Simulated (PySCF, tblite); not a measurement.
**C5H10O2SeSi: geometry, infrared bands and NMR shifts**

Aim: predict the infrared bands and NMR shifts of C5H10O2SeSi (`C=C[C@@H](O[SiH2][SeH])C(C)=O`).

Computed with tblite 0.8.0 and PySCF 2.14.0, with density-fitted response routines of our own, on a single molecule in the gas phase. Atoms count from 0, in the outputs and in this text.

### 1 The molecule as given

19 atoms, charge 0, multiplicity 1; geometry from: force field or distance geometry start.

Bonds of the start (Å): C0–C1 1.34, C1–C2 1.50, C2–O3 1.39, O3–Si4 1.72, Si4–Se5 2.29, C2–C6 1.52, C6–C7 1.48, C6–O8 1.21, C0–H9 1.08, C0–H10 1.10, C1–H11 1.09, C2–H12 1.11, Si4–H13 1.46, Si4–H14 1.48, Se5–H15 1.53, C7–H16 1.11, C7–H17 1.10, C7–H18 1.10.

### 2 Relaxing the molecule with GFN2-xTB

The job: settings as JSON, then the geometry in Å.

```
{"job": {"kind": "relax", "xc": "GFN2-xTB", "basis": "xTB"}, "charge": 0, "multiplicity": 1}
C      0.429700    -1.989200    -1.162000
C     -0.042000    -0.732600    -1.206800
C     -0.216100     0.094800     0.026600
O      0.988800     0.755600     0.217800
Si     1.733100     0.324000     1.712300
Se     3.924000     0.947000     1.486600
C     -1.335300     1.095800    -0.200500
C     -2.726800     0.645000    -0.432500
O     -1.029200     2.270700    -0.167100
H      0.689400    -2.496500    -0.239100
H      0.506600    -2.487000    -2.142500
H     -0.310300    -0.248400    -2.146600
H     -0.506900    -0.578100     0.861800
H      1.743100    -1.116200     1.971200
H      1.160300     1.111700     2.827900
H      4.272400     0.762000     0.013500
H     -3.320400     0.764500     0.500700
H     -3.159700     1.301700    -1.204000
H     -2.810400    -0.415600    -0.724600
```

On the command line:

```console
OMP_NUM_THREADS=1 python probes_run.py task.json out
```

One launch serves the whole session: the jobs run in the order shown.

What it wrote:

```text
step      E/eV     max force
  0    -784.97980    3.160
  1    -785.23625    1.799
  2    -785.32550    1.689
  3    -785.38814    0.605
  4    -785.42085    0.491
  5    -785.43785    0.536
  6    -785.45373    0.367
  7    -785.46860    0.272
  8    -785.47774    0.233
  9    -785.48695    0.245
 10    -785.49409    0.251
 11    -785.50063    0.252
 12    -785.50601    0.271
 13    -785.51143    0.265
 14    -785.51622    0.185
 15    -785.51940    0.123
 16    -785.52172    0.121
 17    -785.52393    0.181
 18    -785.52617    0.182
 19    -785.52838    0.121
 20    -785.53055    0.119
 21    -785.53297    0.141
 22    -785.53596    0.162
 23    -785.53918    0.128
 24    -785.54203    0.115
 25    -785.54446    0.104
 26    -785.54663    0.120
 27    -785.54884    0.120
 28    -785.55098    0.088
 29    -785.55265    0.080
 30    -785.55386    0.080
 31    -785.55499    0.086
 32    -785.55646    0.096
 33    -785.55845    0.117
 34    -785.56082    0.110
 35    -785.56326    0.112
 36    -785.56573    0.103
 37    -785.56834    0.105
 38    -785.57099    0.126
 39    -785.57368    0.127
 40    -785.57645    0.128
 41    -785.57917    0.120
 42    -785.58175    0.123
 43    -785.58414    0.138
 44    -785.58660    0.143
 45    -785.58977    0.124
 46    -785.59422    0.166
 47    -785.59975    0.207
 48    -785.60197    0.344
 49    -785.60994    0.213
 50    -785.61435    0.206
 51    -785.62263    0.181
 52    -785.62793    0.200
 53    -785.63432    0.262
 54    -785.64054    0.218
 55    -785.64562    0.149
 56    -785.64916    0.175
 57    -785.65334    0.205
 58    -785.65836    0.158
 59    -785.67009    0.240
 60    -785.67382    0.229
 61    -785.67763    0.221
 62    -785.68098    0.140
 63    -785.68370    0.122
 64    -785.68593    0.143
 65    -785.68725    0.158
 66    -785.68842    0.077
 67    -785.68934    0.074
 68    -785.69030    0.121
 69    -785.69135    0.124
 70    -785.69272    0.139
 71    -785.69471    0.086
 72    -785.69641    0.088
 73    -785.69785    0.094
 74    -785.69915    0.095
 75    -785.70078    0.125
 76    -785.70282    0.132
 77    -785.70500    0.101
 78    -785.70681    0.091
 79    -785.70809    0.079
 80    -785.70907    0.077
 81    -785.71001    0.080
 82    -785.71103    0.079
 83    -785.71206    0.083
 84    -785.71294    0.069
 85    -785.71361    0.058
 86    -785.71419    0.050
 87    -785.71483    0.072
 88    -785.71547    0.069
 89    -785.71592    0.040
 90    -785.71618    0.041
 91    -785.71644    0.040
 92    -785.71682    0.052
 93    -785.71735    0.063
 94    -785.71792    0.057
 95    -785.71845    0.049
 96    -785.71900    0.059
 97    -785.71969    0.072
 98    -785.72050    0.070
 99    -785.72132    0.072
100    -785.72217    0.077
101    -785.72325    0.091
102    -785.72447    0.119
103    -785.72590    0.084
104    -785.72693    0.091
105    -785.72805    0.101
106    -785.72944    0.100
107    -785.73189    0.146
108    -785.73391    0.114
109    -785.73474    0.200
110    -785.73567    0.094
111    -785.73634    0.061
112    -785.73710    0.079
113    -785.73781    0.119
114    -785.73823    0.049
115    -785.73870    0.041
116    -785.73925    0.046
117    -785.73969    0.078
118    -785.74014    0.079
119    -785.74093    0.055
120    -785.74147    0.059
121    -785.74216    0.070
122    -785.74276    0.091
123    -785.74351    0.060
124    -785.74434    0.062
125    -785.74545    0.069
126    -785.74649    0.077
127    -785.74750    0.124
128    -785.74833    0.064
129    -785.74918    0.060
130    -785.75000    0.065
131    -785.75110    0.162
132    -785.75178    0.106
133    -785.75259    0.097
134    -785.75341    0.077
135    -785.75422    0.085
136    -785.75503    0.083
137    -785.75613    0.117
138    -785.75716    0.185
139    -785.75995    0.112
140    -785.76394    0.131
141    -785.76830    0.311
142    -785.76190    0.565
143    -785.77624    0.277
144    -785.78107    0.265
145    -785.78808    0.337
146    -785.80597    0.378
147    -785.82969    0.328
148    -785.83122    0.662
149    -785.84571    0.669
150    -785.85814    0.491
151    -785.87601    0.307
152    -785.88892    0.454
153    -785.90558    0.328
154    -785.91920    0.367
155    -785.92750    0.201
156    -785.93222    0.156
157    -785.93891    0.164
158    -785.94192    0.141
159    -785.94556    0.196
160    -785.94902    0.225
161    -785.95253    0.120
162    -785.95530    0.117
163    -785.95782    0.133
164    -785.95983    0.159
165    -785.96191    0.097
166    -785.96334    0.097
167    -785.96493    0.088
168    -785.96642    0.078
169    -785.96841    0.085
170    -785.97052    0.111
171    -785.97237    0.102
172    -785.97367    0.069
173    -785.97457    0.108
174    -785.97585    0.081
175    -785.97787    0.067
176    -785.97968    0.070
177    -785.98130    0.093
178    -785.98281    0.105
179    -785.98402    0.204
180    -785.98560    0.135
181    -785.98651    0.090
182    -785.98761    0.053
183    -785.98818    0.055
184    -785.98871    0.061
185    -785.98911    0.055
186    -785.98969    0.062
187    -785.99066    0.075
188    -785.99217    0.114
189    -785.99434    0.109
190    -785.99658    0.149
191    -785.99863    0.123
192    -786.00057    0.154
193    -786.00346    0.179
194    -786.00523    0.161
195    -786.00788    0.091
196    -786.00997    0.155
197    -786.01266    0.177
198    -786.01435    0.124
199    -786.01654    0.069
200    -786.01760    0.067
201    -786.01859    0.093
202    -786.01917    0.092
203    -786.01953    0.102
204    -786.02019    0.042
205    -786.02058    0.038
206    -786.02176    0.066
207    -786.02231    0.064
208    -786.02283    0.040
209    -786.02312    0.040
210    -786.02344    0.042
211    -786.02369    0.025
212    -786.02389    0.030
213    -786.02403    0.026
214    -786.02414    0.024
215    -786.02423    0.019
216    -786.02430    0.016
217    -786.02437    0.017
218    -786.02444    0.016
219    -786.02450    0.018
220    -786.02456    0.018
221    -786.02462    0.014
222    -786.02467    0.015
223    -786.02471    0.015
224    -786.02477    0.016
225    -786.02484    0.018
226    -786.02492    0.021
227    -786.02501    0.024
228    -786.02511    0.030
229    -786.02520    0.033
230    -786.02532    0.031
231    -786.02545    0.025
232    -786.02559    0.025
233    -786.02573    0.021
234    -786.02586    0.022
235    -786.02599    0.024
236    -786.02612    0.022
237    -786.02620    0.018
238    -786.02624    0.011
239    -786.02626    0.009
```

Relaxation path: (not every step is listed)

| step | energy from step 0 (eV) | largest force (eV/Å) |
| --- | --- | --- |
| 0 | 0.0000 | 3.1603 |
| 1 | -0.2565 | 1.7988 |
| 2 | -0.3457 | 1.6886 |
| 3 | -0.4083 | 0.6049 |
| 4 | -0.4411 | 0.4906 |
| 5 | -0.4581 | 0.5363 |
| 6 | -0.4739 | 0.3674 |
| 7 | -0.4888 | 0.2725 |
| 8 | -0.4979 | 0.2335 |
| 30 | -0.5741 | 0.0795 |
| 52 | -0.6481 | 0.2002 |
| 74 | -0.7194 | 0.0952 |
| 96 | -0.7392 | 0.0593 |
| 118 | -0.7603 | 0.0789 |
| 140 | -0.7841 | 0.1306 |
| 162 | -0.9755 | 0.1168 |
| 184 | -1.0089 | 0.0609 |
| 206 | -1.0420 | 0.0658 |
| 228 | -1.0453 | 0.0297 |
| 234 | -1.0461 | 0.0224 |
| 235 | -1.0462 | 0.0236 |
| 236 | -1.0463 | 0.0220 |
| 237 | -1.0464 | 0.0177 |
| 238 | -1.0464 | 0.0109 |
| 239 | -1.0465 | 0.0094 |

Close pairs (by a distance rule), those that changed most:

| bond | before (Å) | after (Å) | change (Å) |
| --- | --- | --- | --- |
| O3–Si4 | 1.724 | 1.622 | -0.102 |
| Se5–H15 | 1.525 | 1.431 | -0.094 |
| C0–H10 | 1.102 | 1.076 | -0.026 |
| C0–C1 | 1.343 | 1.319 | -0.024 |
| Si4–H14 | 1.481 | 1.457 | -0.024 |
| C7–H16 | 1.112 | 1.089 | -0.024 |
| C7–H18 | 1.103 | 1.088 | -0.015 |
| C7–H17 | 1.102 | 1.087 | -0.015 |

The final coordinates are the input of the step that follows.

### 3 Infrared spectrum with GFN2-xTB

The job: settings as JSON, then the geometry in Å.

```
{"job": {"kind": "ir", "xc": "GFN2-xTB", "basis": "xTB"}, "charge": 0, "multiplicity": 1}
C     -0.463689    -1.938899    -1.915401
C      0.112353    -0.927927    -1.294514
C     -0.068809    -0.608718     0.169547
O      1.144810    -0.301227     0.749105
Si     1.708455     1.171312     1.129995
Se     3.790944     0.383383     1.677425
C     -1.019986     0.571987     0.269174
C     -2.459145     0.304498    -0.034718
O     -0.585149     1.654913     0.572662
H     -1.122886    -2.623450    -1.406675
H     -0.291458    -2.128409    -2.960483
H      0.789635    -0.256837    -1.802608
H     -0.499751    -1.473028     0.692903
H      1.186358     1.755268     2.357465
H      1.906236     2.086483     0.013882
H      4.300257     1.656471     2.085435
H     -2.868419    -0.356362     0.727690
H     -3.019851     1.235487    -0.041910
H     -2.549709    -0.195693    -0.996436
```

What it wrote:

```text
mode    cm-1     km/mol
  1      38.7      0.47
  2      53.0      1.50
  3      65.1      1.73
  4      78.2      3.53
  5     102.4      7.53
  6     125.2     30.51
  7     142.0      9.06
  8     153.8     12.67
  9     207.9      0.69
 10     288.0     16.20
 11     326.1     17.95
 12     369.5     48.20
 13     388.4     91.63
 14     465.6      5.92
 15     523.6     92.83
 16     556.0     13.72
 17     577.9     31.34
 18     639.2     13.74
 19     662.0     37.94
 20     732.5     64.56
 21     737.1     21.99
 22     799.9    139.52
 23     806.5    496.96
 24     869.0     21.52
 25     899.9     17.28
 26     944.7      5.65
 27     985.9     12.28
 28     997.1     28.71
 29    1016.6     30.92
 30    1101.3     19.58
 31    1150.9    186.60
 32    1179.7     56.99
 33    1201.3     68.23
 34    1251.1      7.25
 35    1282.4      3.63
 36    1363.5     46.83
 37    1403.2      0.85
 38    1439.0     14.40
 39    1443.0     14.94
 40    1702.7     29.75
 41    1759.3    294.98
 42    2116.2    411.67
 43    2286.5    313.62
 44    2300.2    142.18
 45    2886.6     28.51
 46    3019.6      2.07
 47    3035.1      1.31
 48    3056.1      3.72
 49    3084.6      8.99
 50    3101.7     17.93
 51    3135.4     21.90
```

Which atoms move in the most intense modes:

| cm⁻¹ | km/mol | atoms |
| --- | --- | --- |
| 524 | 92.8 | H13 39 %, H14 33 %, Si4 14 % |
| 800 | 139.5 | C2 29 %, Si4 27 %, O3 21 % |
| 806 | 497.0 | H13 58 %, H14 34 % |
| 1151 | 186.6 | O3 22 %, C6 20 %, C2 19 %, H12 16 % |
| 1759 | 295.0 | C6 60 %, O8 36 % |
| 2116 | 411.7 | H15 99 % |
| 2286 | 313.6 | H14 69 %, H13 26 % |
| 2300 | 142.2 | H13 71 %, H14 28 % |

### 4 Nuclear shieldings: PBE0/pcSseg-1

The job, as its differences from that of step 3:

```diff
@@ -1,2 +1,2 @@
-{"job": {"kind": "ir", "xc": "GFN2-xTB", "basis": "xTB"}, "charge": 0, "multiplicity": 1}
+{"job": {"kind": "nmr", "xc": "PBE0", "basis": "pcSseg-1"}, "charge": 0, "multiplicity": 1}
 C     -0.463689    -1.938899    -1.915401
```

Level: GIAO PBE0/pcSseg-1 NMR shielding, non-relativistic, gas phase.

What it wrote:

```text
coarse grid: 74728 points
cycle   1  E = -3036.7718717543  dE =  3.802e-01  |g| = 1.156e+00  |ddm| = 4.059e+00
cycle   2  E = -3036.3663677311  dE =  4.055e-01  |g| = 1.805e+00  |ddm| = 2.213e+00
cycle   3  E = -3036.9369215392  dE = -5.706e-01  |g| = 3.592e-01  |ddm| = 1.698e+00
cycle   4  E = -3036.9577929670  dE = -2.087e-02  |g| = 1.289e-01  |ddm| = 3.228e-01
cycle   5  E = -3036.9606702945  dE = -2.877e-03  |g| = 4.045e-02  |ddm| = 1.274e-01
cycle   6  E = -3036.9609269562  dE = -2.567e-04  |g| = 8.666e-03  |ddm| = 3.845e-02
cycle   7  E = -3036.9609439416  dE = -1.699e-05  |g| = 2.059e-03  |ddm| = 9.147e-03
cycle   8  E = -3036.9609446136  dE = -6.720e-07  |g| = 8.760e-04  |ddm| = 2.497e-03
final grid: 157176 points
cycle   9  E = -3036.9609825817  dE =  3.232e-07  |g| = 1.565e-03  |ddm| = 2.887e-03
cycle  10  E = -3036.9609811503  dE =  1.431e-06  |g| = 2.908e-03  |ddm| = 3.514e-03
cycle  11  E = -3036.9609831826  dE = -2.032e-06  |g| = 2.059e-04  |ddm| = 2.239e-03
cycle  12  E = -3036.9609831903  dE = -7.693e-09  |g| = 3.656e-05  |ddm| = 1.813e-04
cycle  13  E = -3036.9609831906  dE = -2.756e-10  |g| = 6.941e-06  |ddm| = 3.229e-05
converged SCF energy = -3036.9609831906

GIAO shielding tensors (ppm)
atom      isotropic    diamagn.    paramagn.     s11        s22        s33       span
  0 C       59.958     254.380    -194.422    -54.293     69.298    164.870    219.163
  1 C       38.913     258.074    -219.161    -78.767     51.769    143.736    222.504
  2 C      100.908     247.396    -146.488     79.336     99.290    124.098     44.761
  3 O      302.011     396.078     -94.067    283.345    305.507    317.181     33.836
  4 Si     377.788     877.409    -499.622    340.262    361.379    431.723     91.461
  5 Se    2188.660    3001.526    -812.866   1961.004   2027.017   2577.961    616.957
  6 C      -32.186     256.781    -288.967   -107.213    -86.317     96.972    204.185
  7 C      161.372     251.967     -90.595    140.190    152.976    190.951     50.761
  8 O     -262.683     403.921    -666.604   -749.338   -379.408    340.696   1090.034
  9 H       25.915      31.446      -5.531     22.003     25.731     30.011      8.009
 10 H       25.998      28.771      -2.772     23.089     25.106     29.800      6.711
 11 H       25.617      32.866      -7.249     22.532     24.344     29.974      7.443
 12 H       26.683      32.935      -6.252     22.303     26.268     31.478      9.175
 13 H       25.460      29.338      -3.878     19.743     25.916     30.722     10.979
 14 H       25.442      29.907      -4.465     20.550     25.669     30.107      9.557
 15 H       32.403      29.623       2.781     22.614     26.100     48.496     25.882
 16 H       29.638      29.495       0.143     26.262     28.444     34.208      7.946
 17 H       29.609      28.403       1.206     25.641     27.893     35.292      9.652
 18 H       28.638      30.252      -1.613     23.612     30.254     32.049      8.438
```

Run time: 2 min. Hardware: 1 thread of Arm Neoverse N1, shared host; peak memory 1 GiB.

Shifts follow as δ = σ(reference) − σ, with reference shieldings (ppm) from runs at the same level and on the same kind of geometry: 1H TMS 31.72, 13C TMS 186.9, 29Si TMS 349.2, 17O H2O 336.1, 77Se Me2Se 1758. The references are single molecules in the gas phase, so shifts against H2O, NH3, PH3, H3PO4 or CFCl3 are not on the usual liquid scales and can be off by tens of ppm. Atoms listed in one row are averaged.

| atoms | environment | σ (ppm) | δ (ppm) |
| --- | --- | --- | --- |
| C6 | ketone carbonyl carbon | -32.2 | 219.1 |
| C1 | alkene CH | 38.9 | 148.0 |
| C0 | terminal =CH2 carbon | 60.0 | 127.0 |
| C2 | sp3 CH bonded to O, α to a carbonyl | 100.9 | 86.0 |
| C7 | methyl carbon α to a carbonyl | 161.4 | 25.6 |
| H14 | hydrogen on a silicon bonded to O, Se | 25.44 | 6.27 |
| H13 | hydrogen on a silicon bonded to O, Se | 25.46 | 6.26 |
| H11 | hydrogen on an alkene CH | 25.62 | 6.10 |
| H9 | hydrogen on a terminal =CH2 carbon | 25.92 | 5.80 |
| H10 | hydrogen on a terminal =CH2 carbon | 26.00 | 5.72 |
| H12 | hydrogen on an sp3 CH bonded to O, α to a carbonyl | 26.68 | 5.03 |
| H16, H17, H18 | hydrogen on a methyl carbon α to a carbonyl | 29.30 | 2.42 |
| H15 | hydrogen on a selenium bonded to Si | 32.40 | -0.69 |
| O8 | ketone oxygen | -262.7 | 598.8 |
| O3 | oxygen bonded to C, Si | 302.0 | 34.1 |
| Si4 | silicon bonded to O, Se, 2 H | 377.8 | -28.6 |
| Se5 | selenium bonded to Si, H | 2189 | -430 |

Charges from the same density, by scheme (e):

| atoms | Mulliken | IAO | Hirshfeld | ESP fit |
| --- | --- | --- | --- | --- |
| C0 | -0.12 | -0.31 | -0.08 | -0.45 |
| C1 | -0.20 | -0.14 | -0.04 | -0.09 |
| C2 | 0.11 | 0.04 | 0.04 | 0.18 |
| O3 | -0.61 | -0.63 | -0.21 | -0.20 |
| Si4 | 0.86 | 0.90 | 0.31 | 0.13 |
| Se5 | -0.47 | -0.30 | -0.16 | -0.39 |
| C6 | 0.18 | 0.39 | 0.19 | 0.51 |
| C7 | -0.22 | -0.48 | -0.12 | -0.54 |
| O8 | -0.39 | -0.37 | -0.15 | -0.36 |

Mayer bond orders: C0–C1 1.96, C1–C2 0.97, C2–O3 0.88, O3–Si4 0.92, Si4–Se5 0.89, C2–C6 0.95, C6–C7 1.01, C6–O8 1.87.

### 5 What came out

| quantity | value |
| --- | --- |
| strongest single infrared mode (GFN2-xTB) | 806 cm⁻¹, 497 km/mol |
| zero-point energy (GFN2-xTB) | 84.1 kcal/mol |
| 13C shifts against TMS (PBE0/pcSseg-1) | 219.1, 148.0, 127.0, 86.0, 25.6 ppm |
| 1H shifts against TMS (PBE0/pcSseg-1, means over atoms taken as alike) | 6.27, 6.26, 6.10, 5.80, 5.72, 5.03, 2.42, -0.69 ppm |
| 17O shifts against H2O (PBE0/pcSseg-1) | 598.8, 34.1 ppm |
| 29Si shifts against TMS (PBE0/pcSseg-1) | -28.6 ppm |
| 77Se shifts against Me2Se (PBE0/pcSseg-1) | -430 ppm |

The optimisation took 239 steps and gained 1.046 eV; among the close pairs (by a distance rule), O3–Si4 changed most, from 1.724 to 1.622 Å. No mode is imaginary among the 51: a minimum at this level. The strongest single mode, at 806 cm⁻¹, moves mainly H13 and H14. Unscaled tight-binding wavenumbers are off by several per cent, some by more. Its intensities can rank the bands wrongly. The most deshielded carbon is C6 (ketone carbonyl carbon), at 219.1 ppm: the double bond to the heteroatom, with no lone-pair donor beside it, deshields it most. At PBE0/pcSseg-1: Shielding is most anisotropic at O8 (span 1090 ppm, paramagnetic term -667 ppm). Spin-orbit coupling is left out, which matters for shieldings and couplings at and beside the heavy atoms.
